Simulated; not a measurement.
# HoBr2: the cost of one run

Computed with an electronic-structure code (DFT PBE, scalar-relativistic, plane waves, PAW; 4f electrons in the core of a trivalent norm-conserving potential, unless a step's input says otherwise).

2 further runs of the same task are left out: 1 that didn't finish, 1 set aside as unsound or not needed.

### Step 1. The system as given

It takes space group I4/mmm (No. 139, tetragonal). Conventional cell: a = 5.906 Å, b = 5.906 Å, c = 5.930 Å, α = 90.00°, β = 90.00°, γ = 90.00°. Ho (site symmetry 4/mmm) is surrounded by 8 Br at 3.30 Å. Br (site symmetry -4m2) has 2 Br at 2.97 Å and 4 Ho at 3.30 Å as nearest neighbours.

Coordinates:

```
Ho Br
1.0
    -2.95313    2.95313    2.96500
     2.95313   -2.95313    2.96500
     2.95313    2.95313   -2.96500
Ho Br
1 2
Direct
  0.50000 0.50000 0.00000
  0.75000 0.25000 0.50000
  0.25000 0.75000 0.50000
```

Recipe of the guess: random cell by space group and Wyckoff sites (I4/mmm, No. 139). Its size is a rough estimate.

### Step 2. A first look at the guess

Contents of input.yaml:

```yaml
crystal:
  lattice:
    - [-2.95313103, 2.95313103, 2.96500325]
    - [2.95313103, -2.95313103, 2.96500325]
    - [2.95313103, 2.95313103, -2.96500325]
  atoms:
    - { symbol: Ho, position: [0.5, 0.5, 0.0] }
    - { symbol: Br, position: [0.75, 0.25, 0.5] }
    - { symbol: Br, position: [0.25, 0.75, 0.5] }
basis:
  ecutwfc: 690
kpoints:
  mp_grid: { grid: [4, 4, 4] }
hamiltonian:
  xc: pbe
  pseudopotentials:
    kind: paw
    paw: { Ho: "pseudopotentials/pbe/nc/lanthanide_3plus/Ho.nc.paw" }
scf:
  occupations: { method: gaussian, width: 0.1 }
  lower_state_search: "off"
output:
  forces: true
  stress: true
  eigenvalues: true
```

Command:

```sh
> dft run input.yaml --threads 1 --pin off --max-ram 2560MiB --backend cpu --events-out ev --progress --plain --runs-dir out
```

**Question.** How long does this run take on 1 thread of Arm Neoverse V1, shared host, and how much memory does it need?

About 3.5 s, with a peak of 0.36 GiB.
